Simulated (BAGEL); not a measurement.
**B3LYP/def2-SVP (density fitting with qzvpp-jkfit) run of B2H4Cl2 (SMILES [BH2-]1[Cl+][BH2-][Cl+]1)**

What is the energy change on altering one bond length of B2H4Cl2 at B3LYP/def2-SVP (density fitting with qzvpp-jkfit)? 

The results are computed with BAGEL 1.2.2.

2 further runs of the same task are left out: 2 that didn't finish. Runs told in other sessions of the task aren't counted.

## 1. The structure to begin with

The species is B2H4Cl2 (8 atoms), meant as a singlet with charge 0. As SMILES, `[BH2-]1[Cl+][BH2-][Cl+]1`. The coordinates come from a GFN2-xTB relaxation.

Bond lengths: B1–Cl2 1.891 Å, Cl2–B3 1.892 Å, B1–Cl4 1.891 Å, B3–Cl4 1.892 Å, B1–H5 1.178 Å, B1–H6 1.178 Å, B3–H7 1.178 Å, B3–H8 1.178 Å. Some angles: B1–Cl2–B3 86.0°, Cl2–B1–Cl4 94.0°, Cl2–B3–Cl4 94.0°, B1–Cl4–B3 86.0°, Cl2–B1–H5 110.7°, Cl2–B1–H6 110.7°, Cl4–B1–H5 110.8°, Cl4–B1–H6 110.7°, Cl2–B3–H7 110.7°, Cl2–B3–H8 110.7°.

## 2. The energy at B3LYP/def2-SVP (density fitting with qzvpp-jkfit)

File dft.json:

```json
{ "bagel": [

{
  "title": "molecule",
  "basis": "svp",
  "df_basis": "qzvpp-jkfit",
  "angstrom": true,
  "geometry": [
    { "atom": "B", "xyz": [      -0.350670,       1.158840,      -0.443780 ] },
    { "atom": "Cl", "xyz": [      -1.121800,      -0.030220,       0.808250 ] },
    { "atom": "B", "xyz": [       0.351220,      -1.159670,       0.443610 ] },
    { "atom": "Cl", "xyz": [       1.114490,       0.023940,      -0.819690 ] },
    { "atom": "H", "xyz": [      -1.043100,       1.274870,      -1.389840 ] },
    { "atom": "H", "xyz": [       0.012300,       2.145660,       0.087030 ] },
    { "atom": "H", "xyz": [       1.043490,      -1.259540,       1.391870 ] },
    { "atom": "H", "xyz": [      -0.005930,      -2.153880,      -0.077460 ] }
  ]
},

{ "title": "ks", "xc_func": "b3lyp", "charge": 0 },

{ "title": "print", "file": "orbitals.molden", "orbitals": true }

]}
```

On the command line:

```console
$ BAGEL_NUM_THREADS=1 BAGEL dft.json > dft.out
```

The log of the run:

```text
* using 1 threads per process

  ===============================================================
  ===============================================================

  *** Geometry ***

  { "atom" : "B", "xyz" : [     -0.662670,      2.189890,     -0.838623 ] },
  { "atom" : "Cl", "xyz" : [     -2.119895,     -0.057108,      1.527371 ] },
  { "atom" : "B", "xyz" : [      0.663710,     -2.191459,      0.838301 ] },
  { "atom" : "Cl", "xyz" : [      2.106081,      0.045240,     -1.548990 ] },
  { "atom" : "H", "xyz" : [     -1.971173,      2.409155,     -2.626417 ] },
  { "atom" : "H", "xyz" : [      0.023244,      4.054710,      0.164463 ] },
  { "atom" : "H", "xyz" : [      1.971910,     -2.380186,      2.630253 ] },
  { "atom" : "H", "xyz" : [     -0.011206,     -4.070243,     -0.146378 ] },

  Number of auxiliary basis functions:      478

  Since a DF basis is specified, we compute 2- and 3-index integrals:
    o Being stored without compression. Storage requirement is 0.027 GB

  Number of basis functions:       84
  Number of electrons      :       48

    * METHOD: MOLECULE                             0.47

  *** Kohn-Sham DFT ***

    * Removing 16236 points whose weight is below 1.00e-10
    * Grid points: 103012

  === Nuclear Repulsion ===
   196.8636397515

       - DIIS with orbital gradients will be used.

  === KS iteration (b3lyp / svp) ===
      0       -942.30113306          0.09257421           0.83
      1       -940.01781641          0.13459613           0.50
      2       -948.25306462          0.10005558           0.51
      3       -969.67426555          0.05659138           0.68
      4       -971.95075100          0.02424276           0.46
      5       -972.06674170          0.01517300           0.45
      6       -972.16431845          0.00959934           0.46
      7       -972.23023339          0.00225852           0.46
      8       -972.23378204          0.00032215           0.46
      9       -972.23387676          0.00004930           0.49
     10       -972.23387852          0.00002394           0.46
     11       -972.23387888          0.00000380           0.46
     12       -972.23387889          0.00000074           0.50
     13       -972.23387889          0.00000027           0.56
     14       -972.23387889          0.00000007           0.55
     15       -972.23387889          0.00000001           0.47
     16       -972.23387889          0.00000001           0.48
    * SCF iteration converged.

    * Permanent dipole moment:
           (    0.000900,     0.003196,     0.002124) a.u.

    * METHOD: KS                                   9.68

    * METHOD: PRINT                                0.02

  ===============================================================
```

Wall time 11 s (1 thread of Intel Xeon Platinum 8259CL at 2.50GHz (Skylake/Cascade Lake), shared host); peak memory 0.42 GiB.

## 3. The distorted shape

File input.json:

```json
{ "bagel": [

{
  "title": "molecule",
  "basis": "svp",
  "df_basis": "qzvpp-jkfit",
  "angstrom": "true",
  "geometry": [
    { "atom": "B", "xyz": [   -0.142969,    1.124036,   -0.160000 ] },
    { "atom": "Cl", "xyz": [   -0.914099,   -0.065024,    1.092030 ] },
    { "atom": "B", "xyz": [    0.558921,   -1.194474,    0.727390 ] },
    { "atom": "Cl", "xyz": [    1.322191,   -0.010864,   -0.535910 ] },
    { "atom": "H", "xyz": [   -1.043100,    1.274870,   -1.389840 ] },
    { "atom": "H", "xyz": [    0.220001,    2.110856,    0.370810 ] },
    { "atom": "H", "xyz": [    1.251191,   -1.294344,    1.675650 ] },
    { "atom": "H", "xyz": [    0.201771,   -2.188684,    0.206320 ] }
  ]
},
{ "title": "ks", "xc_func": "b3lyp" },
{ "title": "print", "file": "orbitals.molden", "orbitals": "true" }

]}
```

On the command line:

```console
$ BAGEL_NUM_THREADS=1 BAGEL input.json > input.out
```

The log of the run:

```text
* using 1 threads per process

  ===============================================================
  ===============================================================

  *** Geometry ***

  { "atom" : "B", "xyz" : [     -0.270172,      2.124120,     -0.302356 ] },
  { "atom" : "Cl", "xyz" : [     -1.727397,     -0.122878,      2.063638 ] },
  { "atom" : "B", "xyz" : [      1.056208,     -2.257229,      1.374568 ] },
  { "atom" : "Cl", "xyz" : [      2.498579,     -0.020530,     -1.012723 ] },
  { "atom" : "H", "xyz" : [     -1.971173,      2.409155,     -2.626417 ] },
  { "atom" : "H", "xyz" : [      0.415742,      3.988940,      0.700729 ] },
  { "atom" : "H", "xyz" : [      2.364408,     -2.445956,      3.166520 ] },
  { "atom" : "H", "xyz" : [      0.381292,     -4.136013,      0.389888 ] },

  Number of auxiliary basis functions:      478

  Since a DF basis is specified, we compute 2- and 3-index integrals:
    o Being stored without compression. Storage requirement is 0.027 GB

  Number of basis functions:       84
  Number of electrons      :       48

    * METHOD: MOLECULE                             0.47

  *** Kohn-Sham DFT ***

    * Removing 15884 points whose weight is below 1.00e-10
    * Grid points: 103364

  === Nuclear Repulsion ===
   195.5732751088

       - DIIS with orbital gradients will be used.

  === KS iteration (b3lyp / svp) ===
      0       -942.37147911          0.09199312           1.05
      1       -940.23211403          0.13149590           0.51
      2       -948.51653408          0.09932565           0.46
      3       -970.00827884          0.05271232           0.47
      4       -971.89871114          0.02472041           0.46
      5       -972.07357799          0.01339586           0.46
      6       -972.15220370          0.00832950           0.48
      7       -972.19838894          0.00358379           0.51
      8       -972.20547501          0.00080248           0.48
      9       -972.20581369          0.00009887           0.50
     10       -972.20581874          0.00004057           0.50
     11       -972.20582007          0.00000539           0.49
     12       -972.20582009          0.00000177           0.48
     13       -972.20582009          0.00000050           0.50
     14       -972.20582009          0.00000008           0.50
     15       -972.20582009          0.00000006           0.48
     16       -972.20582009          0.00000001           0.48
     17       -972.20582009          0.00000001           0.48
    * SCF iteration converged.

    * Permanent dipole moment:
           (   -0.139744,     0.086233,    -0.188254) a.u.

    * METHOD: KS                                  10.34

    * METHOD: PRINT                                0.02

  ===============================================================
```

It took 11 s on 1 thread of Intel Xeon Platinum 8259CL at 2.50GHz (Skylake/Cascade Lake), shared host; peak memory 0.42 GiB.

## 4. Summary of results

Level: B3LYP/def2-SVP (density fitting with qzvpp-jkfit).

| quantity | value |
| --- | --- |
| first shape: total energy | -972.23388 Eh |
| first shape: dipole moment | 0.01 D |
| first shape: HOMO energy | -7.84 eV |
| first shape: LUMO energy | 0.00 eV |
| first shape: HOMO–LUMO gap | 7.84 eV |
| distorted shape: total energy | -972.20582 Eh |
| distorted shape: dipole moment | 0.63 D |
| distorted shape: HOMO energy | -7.63 eV |
| distorted shape: LUMO energy | -0.09 eV |
| distorted shape: HOMO–LUMO gap | 7.54 eV |
| energy change with the B1–H5 bond stretched from 1.178 to 1.532 Å | 0.764 eV |

In words: With the B1–H5 bond stretched from 1.178 to 1.532 Å the energy rises by 0.76 eV (17.6 kcal/mol). The first shape isn't relaxed at this level, so the change isn't measured from a minimum.
